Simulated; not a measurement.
# Ge3MoRu: a trial structure relaxed

Aim: relax a trial structure of Ge3MoRu and see where it ends.

Computed with an electronic-structure code (DFT PBE, scalar-relativistic, plane waves, PAW, unless a step's input says otherwise).

## Step 1: The system as given

It takes space group P6/mmm (No. 191, hexagonal). The conventional cell has a = 4.809 Å, b = 4.809 Å, c = 5.219 Å, α = 90.00°, β = 90.00°, γ = 120.00°. Ge (site symmetry mmm) is surrounded by 2 Mo at 2.40 Å and 4 Ge at 2.40 Å. Mo (site symmetry 6/mmm) is surrounded by 6 Ge at 2.40 Å and 2 Ru at 2.61 Å. Ru (site symmetry 6/mmm) is surrounded by 2 Mo at 2.61 Å.

Structure file:

```
Ge Mo Ru
1.0
     4.80940    0.00000    0.00000
    -2.40470    4.16506    0.00000
     0.00000    0.00000    5.21946
Ge Mo Ru
3 1 1
Direct
  0.50000 0.00000 0.00000
  0.00000 0.50000 0.00000
  0.50000 0.50000 0.00000
  0.00000 0.00000 0.00000
  0.00000 0.00000 0.50000
```

A structure generator made this guess: random cell by space group and Wyckoff sites (P6/mmm, No. 191). The dimensions are guesses.

## Step 2: The guess as it stands, on a coarse mesh

input.yaml reads:

```yaml
crystal:
  lattice:
    - [4.80940188, 0.0, 0.0]
    - [-2.40470094, 4.16506421, 0.0]
    - [0.0, 0.0, 5.21945516]
  atoms:
    - { symbol: Ge, position: [0.5, 0.0, 0.0] }
    - { symbol: Ge, position: [0.0, 0.5, 0.0] }
    - { symbol: Ge, position: [0.5, 0.5, 0.0] }
    - { symbol: Mo, position: [0.0, 0.0, 0.0] }
    - { symbol: Ru, position: [0.0, 0.0, 0.5] }
basis:
  ecutwfc: 420
kpoints:
  mp_grid: { grid: [6, 6, 4] }
hamiltonian:
  xc: pbe
scf:
  occupations: { method: gaussian, width: 0.1 }
  lower_state_search: "off"
output:
  forces: true
  stress: true
  eigenvalues: true
```

Run with:

```console
dft run input.yaml --threads 1 --pin off --max-ram 2560MiB --backend cpu --events-out ev --progress --plain --runs-dir out
```

What it wrote, shortened:

```text
[...]
SCF converged after 7 iterations
Free energy (F): -23712.256684 eV
[...]
E sigma→0 (E₀):  -23712.239875 eV
Entropy (-TS):   -0.033618 eV (-6.724 meV/atom)
Fermi energy:    11.207938 eV
[...]
--- Forces (eV/Å), atoms counted from 1 ---
  atom   1  Ge    -0.00000000    -0.00000000     0.00000000
  atom   2  Ge    -0.00000000     0.00000000     0.00000000
  atom   3  Ge     0.00000000    -0.00000000     0.00000000
  atom   4  Mo     0.00000000     0.00000000     0.00000000
  atom   5  Ru     0.00000000     0.00000000     0.00000000
[...]
--- Stress (GPa, compression-positive) ---
       32.222019       0.000000       0.000000
        0.000000      32.222019       0.000000
        0.000000       0.000000     -13.316313
  P = ⅓ Tr σ = 17.0426 GPa (170.426 kbar)
--- Band table (eV; the first three rows and the last of 21) ---
[...]
```

Run time: 4.3 s. Hardware: 1 thread of Arm Neoverse V2, shared host; peak memory 0.41 GiB.

From the probe: pressure 17.0 GPa, largest force 0.00 eV/Å, gap on this mesh none (metal). A guess like this is first relaxed loosely on the coarse mesh.

(Part 1 of 3 ends here.)
